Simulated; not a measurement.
# MnFeSi4: a trial structure relaxed, part 3 of 3

Aim: relax a trial structure of MnFeSi4 and see where it ends.

DFT PBE, scalar-relativistic, plane waves, PAW. Earlier steps stand in the parts before.

## (5) Changed: xc_grid 2, hubbard.sites [{species: Fe, l: d, u_eff: 2.0}], hubbard.double_counting fll

Input file input.yaml:

```yaml
crystal:
  lattice:
    - [6.0411042344, 0.0, 0.0]
    - [-3.0205521172, 5.2317497339, 0.0]
    - [0.0, 0.0, 4.2546756979]
  atoms:
    - { symbol: Mn, position: [0.6666666667, 0.3333333333, 0.5] }
    - { symbol: Fe, position: [0.6666666667, 0.3333333333, 0.0], spin: 2.7 }
    - { symbol: Si, position: [0.8730662225, 0.1269337775, 0.5] }
    - { symbol: Si, position: [0.8730662225, 0.7461324449, 0.5] }
    - { symbol: Si, position: [0.2538675551, 0.1269337775, 0.5] }
    - { symbol: Si, position: [0.3333333333, 0.6666666667, 0.5] }
basis:
  ecutwfc: 420
  xc_grid: 2
kpoints:
  mp_grid: { grid: [6, 6, 10] }
hamiltonian:
  xc: pbe
  hubbard: { sites: [{ species: Fe, l: d, u_eff: 2.0 }], double_counting: fll }
scf:
  occupations: { method: gaussian, width: 0.1 }
output:
  forces: true
  eigenvalues: true
  stress: true
magnetization:
  spin_polarized: true
relax:
  adjacent_minimum: "off"
  f_tol: 0.01
  max_steps: 80
  cell: { stress_tol: 0.05 }
```

Started as:

```console
$ dft run input.yaml --threads 1 --pin off --max-ram 2560MiB --backend cpu --events-out ev --progress --plain --runs-dir out
```

Standard output:

```text
Warning: RAYON_NUM_THREADS=1 ignored (pool sized by the plan → 1); use --threads N
Mn: projections on atomic orbitals take those of the free atom [Ne] 3s2 3p6 3d5 4s2, of charge +0.00 (hamiltonian.pseudopotentials.projection_atoms); the dataset's partial waves leave at most 9.0e-7 of an orbital's norm unspanned inside its sphere
Fe: projections on atomic orbitals take those of the free atom [Ne] 3s2 3p6 3d6 4s2, of charge +0.00 (hamiltonian.pseudopotentials.projection_atoms); the dataset's partial waves leave at most 1.1e-6 of an orbital's norm unspanned inside its sphere
Si: projections on atomic orbitals take those of the free atom [Ne] 3s2 3p2, of charge +0.00 (hamiltonian.pseudopotentials.projection_atoms); the dataset's partial waves leave at most 6.1e-8 of an orbital's norm unspanned inside its sphere
Engine: dft, x86_64-unknown-linux-gnu
Pseudopotentials: kind: paw
Pseudopotential: Mn, paw, valence charge 15, recommended cutoff 420 eV (normal), Mn.paw
Pseudopotential: Fe, paw, valence charge 16, recommended cutoff 420 eV (normal), Fe.paw
Pseudopotential: Si, paw, valence charge 4, recommended cutoff 420 eV (normal), Si.paw
Functional definition: PBE
  parameter kappa = 0.804
  parameter beta = 0.06672455060314922
  exchange = pbe_x(kappa = kappa, mu = beta*pi^2/3)
  correlation = pbe_c(beta = beta)
Crystal: 6 atoms, lattice volume = 134.471 Å³
Basis set: ecut = 420 eV, 2625 PW (Γ), exchange–correlation on 90×90×60 points (8 copies of the dense FFT grid, shifted against one another)
Bands: 31, of which v1, the nominal top of the filled ones, is band 24 counted from 1 (23 counted from 0)
Symmetry: 12 space group operations
Space group: P-6m2 (ITA 187), of the structure as read, at distance tolerance 5.1e-5 Å
Magnetic group: BNS 187.209 (UNI 1439), of the structure as read, at distance tolerance 5.1e-5 Å
k-points: 42 of 360 (time reversal used)
Non-local potential: Mn, projectors of the file, l = 0: 3, l = 1: 2, l = 2: 3, l = 3: 1
Non-local potential: Fe, projectors of the file, l = 0: 3, l = 1: 2, l = 2: 3, l = 3: 1
Non-local potential: Si, projectors of the file, l = 0: 2, l = 1: 2, l = 2: 2
PAW form: soft (Blöchl's): semilocal exchange-correlation on the pseudo side does not see the compensation charge
PAW one-centre angular grid: Mn, 590 points (default); XC on 64 Gauss nodes
PAW one-centre angular grid: Fe, 590 points (default); XC on 64 Gauss nodes
PAW one-centre angular grid: Si, 110 points (default); XC on 64 Gauss nodes
Initial density: superposition of atomic densities (chi_scale 0.1, normalization cell)
Starting moments: Σ|m| = 2.7 μB on 1 of 6 sites
Initial wavefunctions: pseudopotential atomic-orbital guess
Functional: x = pbe(κ = 0.804, μ = 0.2195149727645171), c = pbe(β = 0.06672455060314922)
SCF iter   1: F=—  HF=-10920.932343 eV  |F-HF|=—  |Δ(HF+E_count)|=         —  Δρ=1.00e-1 (↑1.00e-1 ↓8.02e-2)  dr2=6.89e1  dr2_m=1.62e0  M=3.934 μB ∫|m|=3.970 μB  β_m=1.00  ethr=3.10e-3  ⟨swp⟩=6.3  Hψ=12175  notcnv=0  defer=2
preconditioner: auto → Kerker (q_TF=auto, 2.290 Å⁻¹)  [metal: Δε(μ)=0.011 eV  Ē_g=5.693 eV  σ=0.100 eV  W_gap=0.06  n_scr=26 (ndim 8)  ℏωp=17.8 eV  f_vac=0.000  D(μ)=4.93/eV (n_scr^D=44)]
spin=Collinear: Kerker preconditioning applied to the charge; magnetization (m = ρ↑ − ρ↓) channel mixes plain (no charge-response kernel on spin).
SCF iter   2: F=—  HF=-10919.348062 eV  |F-HF|=—  |Δ(HF+E_count)|=    1.58e0  Δρ=1.67e-1 (↑1.08e-1 ↓1.67e-1)  dr2=8.04e1  dr2_m=6.07e0  M=1.673 μB ∫|m|=1.831 μB  β_m=0.30  ethr=3.10e-3  ⟨swp⟩=4.3  Hψ=6933  notcnv=0  defer=106
SCF iter   3: F=—  HF=-10916.494721 eV  |F-HF|=—  |Δ(HF+E_count)|=    2.85e0  Δρ=7.97e-2 (↑3.51e-2 ↓7.97e-2)  dr2=2.27e1  dr2_m=8.94e-1  M=3.905 μB ∫|m|=4.118 μB  β_m=1.00  ethr=3.10e-3  ⟨swp⟩=4.0  Hψ=6647  notcnv=0  defer=91
SCF iter   4: F=—  HF=-10914.932130 eV  |F-HF|=—  |Δ(HF+E_count)|=    1.56e0  Δρ=2.62e-2 (↑2.62e-2 ↓2.37e-2)  dr2=7.02e0  dr2_m=4.44e-2  M=3.909 μB ∫|m|=4.210 μB  β_m=0.30  ethr=3.10e-3  ⟨swp⟩=2.8  Hψ=5305  notcnv=0  defer=101
SCF iter   5: F=—  HF=-10916.131658 eV  |F-HF|=—  |Δ(HF+E_count)|=    1.20e0  Δρ=1.68e-1 (↑5.92e-2 ↓1.68e-1)  dr2=6.39e1  dr2_m=6.90e0  M=1.584 μB ∫|m|=1.808 μB  β_m=0.30  ethr=3.10e-3  ⟨swp⟩=3.6  Hψ=6170  notcnv=0  defer=103
SCF iter   6: F=—  HF=-10914.102228 eV  |F-HF|=—  |Δ(HF+E_count)|=    2.03e0  Δρ=1.96e-2 (↑1.04e-2 ↓1.96e-2)  dr2=4.72e-1  dr2_m=2.04e-1  M=3.488 μB ∫|m|=3.650 μB  β_m=1.00  ethr=3.10e-3  ⟨swp⟩=3.2  Hψ=5919  notcnv=0  defer=88
SCF iter   7: F=—  HF=-10914.145082 eV  |F-HF|=—  |Δ(HF+E_count)|=   4.29e-2  Δρ=9.47e-3 (↑4.97e-3 ↓9.47e-3)  dr2=2.30e-1  dr2_m=8.61e-3  M=3.552 μB ∫|m|=3.682 μB  β_m=0.30  ethr=1.00e-3  ⟨swp⟩=3.2  Hψ=4955  notcnv=0  defer=82
SCF iter   8: F=—  HF=-10914.350871 eV  |F-HF|=—  |Δ(HF+E_count)|=   2.06e-1  Δρ=2.81e-2 (↑1.98e-2 ↓2.81e-2)  dr2=2.86e0  dr2_m=1.94e-1  M=3.899 μB ∫|m|=4.063 μB  β_m=1.00  ethr=4.89e-4  ⟨swp⟩=2.8  Hψ=4587  notcnv=0  defer=81
SCF iter   9: F=—  HF=-10914.287534 eV  |F-HF|=—  |Δ(HF+E_count)|=   6.33e-2  Δρ=1.24e-2 (↑1.11e-2 ↓1.24e-2)  dr2=9.30e-1  dr2_m=1.04e-3  M=3.930 μB ∫|m|=4.076 μB  β_m=1.00  ethr=4.89e-4  ⟨swp⟩=2.2  Hψ=3962  notcnv=0  defer=88
SCF iter  10: F=—  HF=-10914.325416 eV  |F-HF|=—  |Δ(HF+E_count)|=   3.79e-2  Δρ=7.81e-3 (↑7.81e-3 ↓5.97e-3)  dr2=3.00e-1  dr2_m=3.64e-3  M=3.945 μB ∫|m|=4.065 μB  β_m=0.30  ethr=4.89e-4  ⟨swp⟩=2.0  Hψ=3167  notcnv=0  defer=90
Mixer restart at iter 10: flushing history
spin-set hold released at iteration 10 (site moments contracting): the magnetisation degrees of freedom join the quasi-Newton model from the next iteration; the mixer history was flushed
SCF iter  11: F=—  HF=-10914.367921 eV  |F-HF|=—  |Δ(HF+E_count)|=   4.25e-2  Δρ=1.71e-2 (↑3.17e-3 ↓1.71e-2)  dr2=3.83e-1  dr2_m=7.95e-2  M=3.911 μB ∫|m|=3.986 μB  β_m=0.26  ethr=4.89e-4  ⟨swp⟩=2.3  Hψ=4228  notcnv=0  defer=90
SCF iter  12: F=—  HF=-10914.365738 eV  |F-HF|=—  |Δ(HF+E_count)|=   2.18e-3  Δρ=8.49e-3 (↑8.49e-3 ↓3.84e-3)  dr2=2.21e-1  dr2_m=1.44e-2  M=4.019 μB ∫|m|=4.127 μB  β_m=0.21  ethr=4.89e-4  ⟨swp⟩=2.1  Hψ=3947  notcnv=0  defer=94
SCF iter  13: F=—  HF=-10914.375287 eV  |F-HF|=—  |Δ(HF+E_count)|=   9.55e-3  Δρ=4.57e-3 (↑3.01e-3 ↓4.57e-3)  dr2=4.91e-2  dr2_m=8.10e-3  M=4.009 μB ∫|m|=4.101 μB  β_m=0.13  ethr=4.71e-4  ⟨swp⟩=2.0  Hψ=3542  notcnv=0  defer=92
SCF iter  14: F=—  HF=-10914.387798 eV  |F-HF|=—  |Δ(HF+E_count)|=   1.25e-2  Δρ=3.91e-3 (↑2.69e-3 ↓3.91e-3)  dr2=7.52e-3  dr2_m=1.16e-2  M=4.062 μB ∫|m|=4.148 μB  β_m=0.26  ethr=1.05e-4  ⟨swp⟩=1.4  Hψ=3006  notcnv=0  defer=92
SCF iter  15: F=—  HF=-10914.397542 eV  |F-HF|=—  |Δ(HF+E_count)|=   9.74e-3  Δρ=3.36e-3 (↑2.38e-3 ↓3.36e-3)  dr2=3.85e-3  dr2_m=8.98e-3  M=4.160 μB ∫|m|=4.247 μB  β_m=0.25  ethr=1.60e-5  ⟨swp⟩=2.0  Hψ=3616  notcnv=0  defer=92
SCF iter  16: F=—  HF=-10914.404265 eV  |F-HF|=—  |Δ(HF+E_count)|=   6.72e-3  Δρ=1.53e-3 (↑1.53e-3 ↓1.39e-3)  dr2=6.59e-4  dr2_m=2.46e-3  M=4.279 μB ∫|m|=4.380 μB  β_m=0.75  ethr=8.20e-6  ⟨swp⟩=2.0  Hψ=4779  notcnv=0  defer=92
SCF iter  17: F=—  HF=-10914.407288 eV  |F-HF|=—  |Δ(HF+E_count)|=   3.02e-3  Δρ=1.16e-3 (↑1.16e-3 ↓4.75e-4)  dr2=2.80e-3  dr2_m=3.90e-4  M=4.390 μB ∫|m|=4.516 μB  β_m=0.87  ethr=1.40e-6  ⟨swp⟩=2.5  Hψ=4955  notcnv=0  defer=92
SCF iter  18: F=—  HF=-10914.407499 eV  |F-HF|=—  |Δ(HF+E_count)|=   2.12e-4  Δρ=1.44e-4 (↑5.67e-5 ↓1.44e-4)  dr2=5.36e-5  dr2_m=4.95e-6  M=4.431 μB ∫|m|=4.571 μB  β_m=0.94  ethr=1.40e-6  ⟨swp⟩=2.0  Hψ=4352  notcnv=0  defer=92
SCF iter  19: F=—  HF=-10914.407529 eV  |F-HF|=—  |Δ(HF+E_count)|=   2.96e-5  Δρ=3.44e-4 (↑8.80e-5 ↓3.44e-4)  dr2=2.70e-4  dr2_m=2.29e-5  M=4.427 μB ∫|m|=4.566 μB  β_m=0.94  ethr=1.14e-7  ⟨swp⟩=2.1  Hψ=3743  notcnv=0  defer=92
SCF iter  20: F=—  HF=-10914.407520 eV  |F-HF|=—  |Δ(HF+E_count)|=   9.03e-6  Δρ=3.97e-5 (↑1.35e-5 ↓3.97e-5)  dr2=2.24e-6  dr2_m=4.06e-7  M=4.432 μB ∫|m|=4.573 μB  β_m=0.97  ethr=1.14e-7  ⟨swp⟩=2.0  Hψ=3464  notcnv=0  defer=92
SCF iter  21: F=—  HF=-10914.407521 eV  |F-HF|=—  |Δ(HF+E_count)|=   1.34e-6  Δρ=3.05e-5 (↑1.32e-5 ↓3.05e-5)  dr2=2.06e-6  dr2_m=1.68e-7  M=4.432 μB ∫|m|=4.574 μB  β_m=0.98  ethr=4.77e-9  ⟨swp⟩=2.1  Hψ=3652  notcnv=0  defer=92
SCF iter  22: F=—  HF=-10914.407522 eV  |F-HF|=—  |Δ(HF+E_count)|=   8.98e-7  Δρ=1.88e-5 (↑1.25e-5 ↓1.88e-5)  dr2=1.29e-6  dr2_m=6.16e-8  M=4.432 μB ∫|m|=4.573 μB  β_m=0.99  ethr=4.39e-9  ⟨swp⟩=2.1  Hψ=3390  notcnv=0  defer=93
SCF iter  23: F=-10914.407523 eV  HF=-10914.407523 eV  |F-HF|=8.36e-9  |Δ(HF+E_count)|=   4.25e-7  Δρ=8.08e-6 (↑3.79e-6 ↓8.08e-6)  dr2=7.57e-8  dr2_m=2.35e-8  M=4.432 μB ∫|m|=4.573 μB  ethr=2.13e-10  ⟨swp⟩=8.4  Hψ=12470  notcnv=0
SCF 1 converged in 23 iterations: F = -10914.407523 eV  dr2 = 7.57e-8
relax step   1: F+E_penalty+E_count = -10914.40752271 eV  Δ(F+E_penalty+E_count) = +0.000e0 eV  max|allowed force component| = 7.282e-2 eV/Å  Δτ_max = 0.0000 Å  P = +2.207 GPa  Ω = 134.471 Å³  (23 SCF iters, dr2 threshold 1.00e-7 eV, accepted)
[... from here on, the SCF cycles and remarks between the steps are left out ...]
relax step   2: F+E_penalty+E_count = -10914.51206340 eV  Δ(F+E_penalty+E_count) = -1.045e-1 eV  max|allowed force component| = 1.218e-1 eV/Å  Δτ_max = 0.0014 Å  P = +1.303 GPa  Ω = 137.927 Å³  energy of the carried Pulay correction = -5.690e-4 eV  (19 SCF iters, dr2 threshold 6.00e-7 eV, accepted)
relax step   3: F+E_penalty+E_count = -10914.58268576 eV  Δ(F+E_penalty+E_count) = -7.062e-2 eV  max|allowed force component| = 4.715e-4 eV/Å  Δτ_max = 0.0070 Å  P = -0.029 GPa  Ω = 143.870 Å³  energy of the carried Pulay correction = -1.514e-3 eV  (14 SCF iters, dr2 threshold 6.00e-7 eV, accepted)
relax step   4: F+E_penalty+E_count = -10914.58316227 eV  Δ(F+E_penalty+E_count) = -4.765e-4 eV  max|allowed force component| = 3.966e-3 eV/Å  Δτ_max = 0.0003 Å  P = +0.002 GPa  Ω = 143.572 Å³  energy of the carried Pulay correction = -1.468e-3 eV  (10 SCF iters, dr2 threshold 1.95e-7 eV, accepted)
relax step   5: F+E_penalty+E_count = -10914.58662368 eV  Δ(F+E_penalty+E_count) = -3.461e-3 eV  max|allowed force component| = 3.842e-3 eV/Å  Δτ_max = 0.0000 Å  P = +0.046 GPa  Ω = 143.572 Å³  stress off target by 7.33e-2 GPa  SCF on the basis re-selected at this cell (its energy is not comparable with the rows above)  (12 SCF iters)
relax step   6: F+E_penalty+E_count = -10914.58663409 eV  Δ(F+E_penalty+E_count) = -1.041e-5 eV  max|allowed force component| = 1.086e-3 eV/Å  Δτ_max = 0.0001 Å  P = +0.007 GPa  Ω = 143.719 Å³  energy of the carried Pulay correction = -2.232e-5 eV  (9 SCF iters, dr2 threshold 1.34e-8 eV, accepted)
relax step   7: F+E_penalty+E_count = -10914.58665210 eV  Δ(F+E_penalty+E_count) = -1.801e-5 eV  max|allowed force component| = 1.041e-3 eV/Å  Δτ_max = 0.0000 Å  P = +0.007 GPa  Ω = 143.719 Å³  stress off target by 8.37e-3 GPa  SCF on the basis re-selected at this cell (its energy is not comparable with the rows above)  (9 SCF iters)
basis re-selected at this cell: Δ(F+E_penalty+E_count) = -1.801e-5 eV, ΔP = -0.000 GPa vs the last step (what re-selecting the basis moved, of the pressure what is left beyond the Pulay correction that the steps carried, after the strain that the cell walked since its last selection, with what the two solves' SCF thresholds leave and, on support functions, any second-order correction that the steps lacked; it is no measure of the basis error at this ecutwfc). This SCF's stress stands 8.37e-3 GPa from its target on what of the cell is left free (relax.cell.stress_tol is 5.00e-2 GPa) and its largest allowed force component is 1.04e-3 eV/Å (relax.f_tol is 1.00e-2 eV/Å): within both
SCF converged after 9 iterations
Magnetization: 4.7931 μB (25.8965 up, 21.1035 down)
Absolute magnetization: 5.0535 μB (∫|ρ↑−ρ↓|, with the PAW one-centre terms)
Spin contamination: 0.2462 ħ² per cell (⟨S²⟩ above its minimum at these occupations)
Per-site moments (μB) at R_I (Å): [(1.0469489737885789, 0.8874219760040974), (3.3335076183039267, 0.9379762174684074), (-0.003977546799012033, 0.8874219760040982), (-0.003977546799011641, 0.8874219760040977), (-0.0039775467990118924, 0.8874219760040974), (-0.00951928918985668, 1.2571988097289433)]
Free energy (F): -10914.586652 eV
Harris-Foulkes:  -10914.586652 eV  (|F-HF|=2.18e-11)
Internal energy: -10914.567852 eV  (E = F + TS)
E sigma→0 (E₀):  -10914.577252 eV
Entropy (-TS):   -0.018800 eV (-3.133 meV/atom)
Fermi energy:    5.376620 eV
--- Per-component energies (eV) ---
  E_band       = -801.677634
  E_kinetic    = 805.826768
  E_local      = -8195.257067  (includes V_loc(G=0)·N_el)
  E_nonlocal   = 573.873046
  E_hartree    = 3554.505377
  E_xc         = -445.679344
  E_vxc        = -474.891967  (∫ρ·V_xc dr)
  E_hubbard    = 0.818303  (on-site DFT+U / exact-exchange correction)
  E_vhub       = -4.748119  (the Hubbard potential's part of the band-sum identity)
  E_paw        = -4721.111421  (= ΣΔE_a)
  E_vpaw       = -615.491822  (= ΣTr[D̂ρ^β])
  E_aug_tail   = 0.000863  (compensation charges beyond the density's cutoff)
  E_ewald      = -2487.544377
  E_smearing   = -0.018800  (= −TS)
  E_closure    = -0.000000  (closes the sum)
  Σ components = -10914.586652   (vs F -10914.586652, Δ=0.00e0)
--- Forces (eV/Å), atoms counted from 1 ---
  atom   1  Mn    -0.00000000    -0.00000000     0.00000000
  atom   2  Fe    -0.00000000    -0.00000000     0.00000000
  atom   3  Si    -0.00090169     0.00052059     0.00000000
  atom   4  Si     0.00000000    -0.00104118     0.00000000
  atom   5  Si     0.00090169     0.00052059     0.00000000
  atom   6  Si     0.00000000     0.00000000     0.00000000
  max |Σ_I F_I| component: 4.23e-16 eV/Å
--- Stress (GPa, compression-positive) ---
        0.008372      -0.000000      -0.000000
       -0.000000       0.008372      -0.000000
       -0.000000      -0.000000       0.004156
  P = ⅓ Tr σ = 0.0070 GPa (0.070 kbar)
--- Band table (eV; the first three rows and the last of 84) ---
  k-point 0 ↑: bands = ["-84.4077", "-73.6018", "-50.7817", "-50.7817", "-49.7825", "-42.4189", "-42.4189", "-42.4082", "-5.4512", "-1.2553", "-0.6729", "-0.6729", "0.0522", "0.6768", "0.6768", "0.7518", "0.7518", "1.4013", "1.9358", "1.9358", "3.4271", "3.8213", "4.4663", "4.4663", "4.8141", "4.8141", "7.0632", "8.4764", "8.4764", "8.6770", "8.9146"]
[... 3 lines left out ...]
Occupation matrices written to <dir>
--- Relaxed structure (5 steps of the walk, 5 accepted, 2 SCFs on fresh bases) ---
  F+E_penalty+E_count = -10914.58665210 eV   max|allowed force component| = 1.041e-3 eV/Å   (the final SCF, on the basis selected at the relaxed cell)
  cell:  # Å, volume = 143.7190 Å³
    - [6.040777912547353, -1.059791287489868e-33, 0.0]
    - [-3.0203889562736763, 5.23146713088594, 0.0]
    - [0.0, 0.0, 4.547763478634702]
  atoms:
    - { symbol: Mn, position: [0.6666666666666667, 0.33333333333333337, 0.5] }
    - { symbol: Fe, position: [0.6666666666666667, 0.33333333333333337, 0.0] }
    - { symbol: Si, position: [0.872280689330884, 0.12771931066911638, 0.5] }
    - { symbol: Si, position: [0.8722806893308839, 0.7445613786617674, 0.5] }
    - { symbol: Si, position: [0.2554386213382327, 0.12771931066911638, 0.5] }
    - { symbol: Si, position: [0.33333333333333337, 0.6666666666666669, 0.5] }
```

Run time: 2.9 min. Hardware: 1 thread of Intel Xeon 6975P-C (Granite Rapids), shared host; peak memory 0.77 GiB.

| run | ending | energy change | pressure (GPa) | gap (eV) | abs. moment (μB) | force (eV/Å) | cycles | time |
| --- | --- | --- | --- | --- | --- | --- | --- | --- |
| step 4 | converged | 0 | 0.0 | 0.00 | 3.39 | 0.00 | - | 85 s |
| variant | converged | +164.9 meV/atom (U changed: no physical gain or loss) | 0.0 | 0.00 | 5.05 | 0.00 | - | 2.9 min |

Changing the Hubbard U moves the energy by +164.9 meV/atom, and the absolute moment goes from 3.39 to 5.05 μB and the final volume goes from 134.77 to 143.72 Å³. The U term adds an energy of its own, so the shift says nothing about which run is better. U shifts the shell's levels, filled ones down and empty ones up and enlarges the moments. Cost: 2.9 min against 85 s.

## (6) What came out

The summary covers parts 1 to 3. Changes of volume or cell count from the first structure of part 1.

| quantity | value |
| --- | --- |
| symmetry at the end (tolerance 0.05 Å) | space group P-6m2 (No. 187) |
| conventional cell | a = 6.046 Å, b = 6.046 Å, c = 4.257 Å, α = 90.00°, β = 90.00°, γ = 120.00° |
| volume | 22.46 Å³/atom |
| energy over the elements | +1.17 eV/atom |
| gap on the mesh | none (metal) |
| total moment | 3.24 μB/cell |

What this shows: The space group P-6m2 (No. 187) is kept, and the volume per atom grows by 31.6 % from the first guess. With a positive formation energy it can't be a ground state. No finished test with a distortion of lower symmetry is shown, so the end may be a saddle point. Where forces pass 15 eV/Å atoms stand far too close, the PAW spheres overlap strongly and those numbers are rough. Other magnetic orders were not searched.
